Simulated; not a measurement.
# LaFeAsO: the cost of one run

Computed with an electronic-structure code (DFT PBE+U (U_eff = 4 eV on Fe 3d), scalar-relativistic, plane waves, PAW, unless a step's input says otherwise).

4 further runs of the same task are left out: 3 that didn't finish, 1 set aside as unsound or not needed.

## (1) The starting structure

The structure is monoclinic, space group C2/m (No. 12). Conventional cell: a = 5.842 Å, b = 5.785 Å, c = 9.143 Å, α = 90.00°, β = 91.11°, γ = 90.00°. Around La (site symmetry m) lie 4 O at 2.39 Å. Fe (site symmetry 2) has 4 As at 2.55 to 2.58 Å and 4 Fe at 2.73 to 3.05 Å as nearest neighbours. Around As (site symmetry m) lie 4 Fe at 2.55 to 2.58 Å. O (site symmetry 2) is surrounded by 4 La at 2.39 Å.

Cell or atoms stand a little off a more symmetric structure (P4/nmm at a tolerance of 0.3 Å), so results at this geometry aren't those of that ideal crystal.

As a file:

```cif
data_structure
_symmetry_space_group_name_H-M 'P 1'
_symmetry_Int_Tables_number 1
_cell_length_a 4.1107
_cell_length_b 4.1108
_cell_length_c 9.1435
_cell_angle_alpha 89.211
_cell_angle_beta 90.791
_cell_angle_gamma 90.561
_cell_volume 154.47
loop_
_atom_site_label
_atom_site_type_symbol
_atom_site_fract_x
_atom_site_fract_y
_atom_site_fract_z
_atom_site_occupancy
La1 La 0.50401 0.99600 0.13253 1
La2 La 0.99598 0.50401 0.86747 1
Fe1 Fe 0.98630 0.98628 0.50000 1
Fe2 Fe 0.51370 0.51372 0.50001 1
As1 As 0.49584 0.00417 0.66798 1
As2 As 0.00416 0.49582 0.33202 1
O1 O 0.00009 0.00010 0.00000 1
O2 O 0.49991 0.49991 0.00000 1
```

This cell comes from an earlier session at PBE+U (U_eff = 4 eV on Fe 3d): 19.309 Å³/atom at -0.01 GPa, on a 4×4×2 mesh.

## (2) Antiferromagnetic, in the cell as typed

File input.yaml:

```yaml
crystal:
  lattice:
    - [4.1105534905, -0.0200172112, -0.029044896]
    - [-0.020017239, 4.1106307502, 0.0289698013]
    - [-0.061275849, 0.06111705, 9.143062359]
  atoms:
    - { symbol: La, position: [0.5040134166, -0.0040018589, 0.1325275748] }
    - { symbol: La, position: [-0.0040150742, 0.5040073301, 0.8674713113] }
    - { symbol: Fe, position: [-0.0136993952, -0.013720978, 0.4999953087], spin: 4.0 }
    - { symbol: Fe, position: [0.5137013457, 0.5137165017, 0.50000559], spin: -4.0 }
    - { symbol: As, position: [0.4958402541, 0.0041685144, 0.6679824317] }
    - { symbol: As, position: [0.0041608511, 0.4958240688, 0.3320188379] }
    - { symbol: O, position: [9.30411e-05, 9.64109e-05, -3.1279e-06] }
    - { symbol: O, position: [0.4999055607, 0.4999100108, 2.0737e-06] }
basis:
  ecutwfc: 300
  ecutrho_ratio: 4
kpoints:
  mp_grid: { grid: [4, 4, 2] }
hamiltonian:
  xc: pbe
  hubbard: { sites: [{ species: Fe, l: d, u_eff: 4.0 }] }
scf:
  occupations: { method: gaussian, width: 0.05 }
output:
  forces: true
  stress: true
  eigenvalues: true
  populations: true
  hubbard: { sites: [{ species: La, l: f }, { species: Fe, l: d }] }
magnetization:
  spin_polarized: true
```

Launch:

```
$ dft run input.yaml --threads 2 --pin off --max-ram 5120MiB --backend cpu --events-out ev --progress --plain --runs-dir out
```

Q: Estimate wall time and peak memory on 2 threads of Arm Neoverse V1, shared host.

About 97 s, with a peak of 0.65 GiB.
